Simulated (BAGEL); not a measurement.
**One shape, several levels: KNH2 (SMILES [NH2][K])**

We compute a comparison of 5 runs (HF/STO-3G, HF/3-21G, HF/6-31G*, HF/def2-TZVP, B3LYP/def2-TZVP) of KNH2. 

The calculation is run with BAGEL 1.2.2.

1 further run of the same task is left out (it didn't finish).

## (1) The structure to begin with

The species is KNH2 (4 atoms), meant as a singlet with charge 0. SMILES: `[NH2][K]`. The N1–H4 distance was set to 1.323 Å, away from the relaxed value.

Bond lengths: N1–K2 2.387 Å, N1–H3 1.018 Å. Angles: K2–N1–H3 128.4°. A long bond or contact: N1–H4 1.323 Å.

## (2) A single-point energy at HF/STO-3G (density fitting with qzvpp-jkfit) (run 1)

calc.json reads:

```json
{ "bagel" : [

{
  "title" : "molecule",
  "basis" : "sto-3g",
  "df_basis" : "qzvpp-jkfit",
  "angstrom" : true,
  "geometry" : [
    { "atom" : "N", "xyz" : [   -0.182781,   -0.150767,    0.086146 ] },
    { "atom" : "K", "xyz" : [    1.798419,   -0.580667,    1.346346 ] },
    { "atom" : "H", "xyz" : [   -1.112581,   -0.543967,    0.215546 ] },
    { "atom" : "H", "xyz" : [   -0.339300,    0.656400,   -0.950600 ] }
  ]
},
{ "title" : "hf" },
{ "title" : "print", "file" : "orbitals.molden", "orbitals" : true }

]}
```

Command:

```console
$ BAGEL_NUM_THREADS=1 BAGEL calc.json > calc.out
```

Standard output:

```text
* using 1 threads per process

  ===============================================================
  ===============================================================

  *** Geometry ***

  { "atom" : "N", "xyz" : [     -0.345406,     -0.284908,      0.162792 ] },
  { "atom" : "K", "xyz" : [      3.398519,     -1.097302,      2.544225 ] },
  { "atom" : "H", "xyz" : [     -2.102473,     -1.027949,      0.407323 ] },
  { "atom" : "H", "xyz" : [     -0.641184,      1.240416,     -1.796374 ] },

  Number of auxiliary basis functions:      273

  Since a DF basis is specified, we compute 2- and 3-index integrals:
    o Being stored without compression. Storage requirement is 0.001 GB

  Number of basis functions:       20
  Number of electrons      :       28

    * METHOD: MOLECULE                             0.04

  *** RHF ***

  === Nuclear Repulsion ===
    42.4104711422

      * DIIS with orbital gradients will be used.

  === RHF iteration (sto-3g) ===
      0       -647.75669667          0.02725701           0.00
      1       -647.82982203          0.01226749           0.00
      2       -647.84867902          0.00092558           0.00
      3       -647.84887439          0.00016178           0.00
      4       -647.84888639          0.00003900           0.00
      5       -647.84888720          0.00000844           0.00
      6       -647.84888723          0.00000242           0.00
      7       -647.84888723          0.00000036           0.00
      8       -647.84888723          0.00000009           0.00
      9       -647.84888723          0.00000003           0.00
     10       -647.84888723          0.00000000           0.00
    * SCF iteration converged.

    * Permanent dipole moment:
           (   -2.386886,     0.671128,    -1.703879) a.u.

    * METHOD: HF                                   0.06

    * METHOD: PRINT                                0.00

  ===============================================================
```

Run time: 0.26 s. Hardware: 1 thread of Arm Neoverse V2, shared host.

## (3) A single-point energy at HF/3-21G (density fitting with qzvpp-jkfit) (run 2)

input.json reads:

```json
{ "bagel" : [

{
  "title" : "molecule",
  "basis" : "3-21g.json",
  "df_basis" : "qzvpp-jkfit",
  "angstrom" : true,
  "geometry" : [
    { "atom" : "N", "xyz" : [   -0.182781,   -0.150767,    0.086146 ] },
    { "atom" : "K", "xyz" : [    1.798419,   -0.580667,    1.346346 ] },
    { "atom" : "H", "xyz" : [   -1.112581,   -0.543967,    0.215546 ] },
    { "atom" : "H", "xyz" : [   -0.339300,    0.656400,   -0.950600 ] }
  ]
},
{
  "title" : "hf"
},
{
  "title" : "print",
  "file" : "orbitals.molden",
  "orbitals" : true
}

]}
```

The basis set 3-21G is read from a file made from the Basis Set Exchange's data (not shown).

Command:

```console
$ BAGEL_NUM_THREADS=1 BAGEL input.json > input.out
```

Standard output:

```text
* using 1 threads per process

  ===============================================================
  ===============================================================

  *** Geometry ***

  { "atom" : "N", "xyz" : [     -0.345406,     -0.284908,      0.162792 ] },
  { "atom" : "K", "xyz" : [      3.398519,     -1.097302,      2.544225 ] },
  { "atom" : "H", "xyz" : [     -2.102473,     -1.027949,      0.407323 ] },
  { "atom" : "H", "xyz" : [     -0.641184,      1.240416,     -1.796374 ] },

  Number of auxiliary basis functions:      273

  Since a DF basis is specified, we compute 2- and 3-index integrals:
    o Being stored without compression. Storage requirement is 0.002 GB

  Number of basis functions:       30
  Number of electrons      :       28

    * METHOD: MOLECULE                             0.04

  *** RHF ***

  === Nuclear Repulsion ===
    42.4104711422

      * DIIS with orbital gradients will be used.

  === RHF iteration (3-21g.json) ===
      0       -651.14457613          0.05461812           0.00
      1       -650.31022818          0.08242584           0.00
      2       -651.30677706          0.02535890           0.00
      3       -651.35197895          0.00803070           0.00
      4       -651.35834782          0.00032121           0.00
      5       -651.35838562          0.00012383           0.00
      6       -651.35838882          0.00006263           0.00
      7       -651.35838920          0.00000375           0.00
      8       -651.35838921          0.00000088           0.00
      9       -651.35838921          0.00000033           0.00
     10       -651.35838921          0.00000007           0.00
     11       -651.35838921          0.00000002           0.00
     12       -651.35838921          0.00000001           0.00
    * SCF iteration converged.

    * Permanent dipole moment:
           (   -2.607124,     0.778549,    -1.916172) a.u.

    * METHOD: HF                                   0.10

    * METHOD: PRINT                                0.00

  ===============================================================
```

It took 0.3 s on 1 thread of Arm Neoverse V2, shared host.

Runs 3 to 4 aren't shown in full; the table further down has their settings and results.

## (4) The energy at B3LYP/def2-TZVP (density fitting with qzvpp-jkfit) (run 5)

input.json reads:

```json
{ "bagel": [

{
  "title": "molecule",
  "basis": "def2-tzvp.json",
  "df_basis": "qzvpp-jkfit",
  "angstrom": true,
  "geometry": [
    { "atom": "N", "xyz": [      -0.182781,      -0.150767,       0.086146 ] },
    { "atom": "K", "xyz": [       1.798419,      -0.580667,       1.346346 ] },
    { "atom": "H", "xyz": [      -1.112581,      -0.543967,       0.215546 ] },
    { "atom": "H", "xyz": [      -0.339300,       0.656400,      -0.950600 ] }
  ]
},

{ "title": "ks", "xc_func": "b3lyp" },

{ "title": "print", "file": "orbitals.molden", "orbitals": true }

]}
```

The basis set def2-TZVP is read from a file made from the Basis Set Exchange's data (not shown).

Command:

```console
$ BAGEL_NUM_THREADS=1 BAGEL input.json > input.out
```

Standard output:

```text
* using 1 threads per process

  ===============================================================
  ===============================================================

  *** Geometry ***

  { "atom" : "N", "xyz" : [     -0.345406,     -0.284908,      0.162792 ] },
  { "atom" : "K", "xyz" : [      3.398519,     -1.097302,      2.544225 ] },
  { "atom" : "H", "xyz" : [     -2.102473,     -1.027949,      0.407323 ] },
  { "atom" : "H", "xyz" : [     -0.641184,      1.240416,     -1.796374 ] },

  Number of auxiliary basis functions:      273

  Since a DF basis is specified, we compute 2- and 3-index integrals:
    o Being stored without compression. Storage requirement is 0.013 GB

  Number of basis functions:       76
  Number of electrons      :       28

    * METHOD: MOLECULE                             0.06

  *** Kohn-Sham DFT ***

    * Removing 4973 points whose weight is below 1.00e-10
    * Grid points: 54651

  === Nuclear Repulsion ===
    42.4104711422

       - DIIS with orbital gradients will be used.

  === KS iteration (b3lyp / def2-tzvp.json) ===
      0       -616.17428814          0.07608606           0.11
      1       -608.22227278          0.22165495           0.09
      2       -620.38401170          0.09818104           0.08
      3       -617.79483433          0.16661766           0.08
      4       -624.29682522          0.15411049           0.09
      5       -627.59929287          0.17243342           0.09
      6       -627.68038291          0.17408672           0.09
      7       -623.56871480          0.14115481           0.09
      8       -620.54115390          0.08929933           0.08
      9       -623.71905974          0.14536913           0.08
     10       -623.74761195          0.14725992           0.08
     11       -624.44790123          0.14820222           0.08
     12       -629.24290570          0.17425531           0.08
     13       -622.76015960          0.14302876           0.08
     14       -620.61022393          0.09213501           0.08
     15       -624.16040205          0.14276977           0.08
[... 39 lines of this table left out ...]
     55       -655.86457529          0.00015800           0.08
     56       -655.86458112          0.00002156           0.08
     57       -655.86458120          0.00000903           0.08
     58       -655.86458123          0.00000131           0.08
     59       -655.86458123          0.00000017           0.08
     60       -655.86458123          0.00000005           0.08
     61       -655.86458123          0.00000002           0.08
     62       -655.86458123          0.00000000           0.08
    * SCF iteration converged.

    * Permanent dipole moment:
           (   -2.436504,     0.631235,    -1.674019) a.u.

    * METHOD: KS                                   5.47

    * METHOD: PRINT                                0.01

  ===============================================================
```

Run time: 5.7 s. Hardware: 1 thread of Arm Neoverse V2, shared host; peak memory 0.21 GiB.

## (5) The series

| run | level | energy (Eh) | dipole moment (D) | HOMO energy (eV) | LUMO energy (eV) | wall time |
| --- | --- | --- | --- | --- | --- | --- |
| 1 | HF/STO-3G (density fitting with qzvpp-jkfit) | -647.848887 | 7.65 | -3.30 | 4.56 | 0.26 s |
| 2 | HF/3-21G (density fitting with qzvpp-jkfit) | -651.358389 | 8.46 | -5.86 | -0.15 | 0.3 s |
| 3 | HF/6-31G* (density fitting with qzvpp-jkfit, spherical functions) | -654.652947 | 7.94 | -6.63 | -0.04 | 0.4 s |
| 4 | HF/def2-TZVP (density fitting with qzvpp-jkfit) | -654.715916 | 8.32 | -6.77 | 0.04 | 0.48 s |
| 5 | B3LYP/def2-TZVP (density fitting with qzvpp-jkfit) | -655.864581 | 7.68 | -3.37 | -1.28 | 5.7 s |

## (6) Results

| quantity | value |
| --- | --- |
| run 5: total energy | -655.86458 Eh |
| run 5: dipole moment | 7.68 D |
| run 5: HOMO energy | -3.37 eV |
| run 5: LUMO energy | -1.28 eV |
| run 5: HOMO–LUMO gap | 2.09 eV |

**Reading.** The dipole moment (its size) runs from 7.65 D (HF/STO-3G) to 8.46 D (HF/3-21G). The HOMO–LUMO gap runs from 2.09 eV (B3LYP/def2-TZVP) to 7.86 eV (HF/STO-3G). The two ends differ in method and basis. In run 1 the basis is minimal, so the values are rough. All runs together took 7.2 s, the longest 5.7 s.
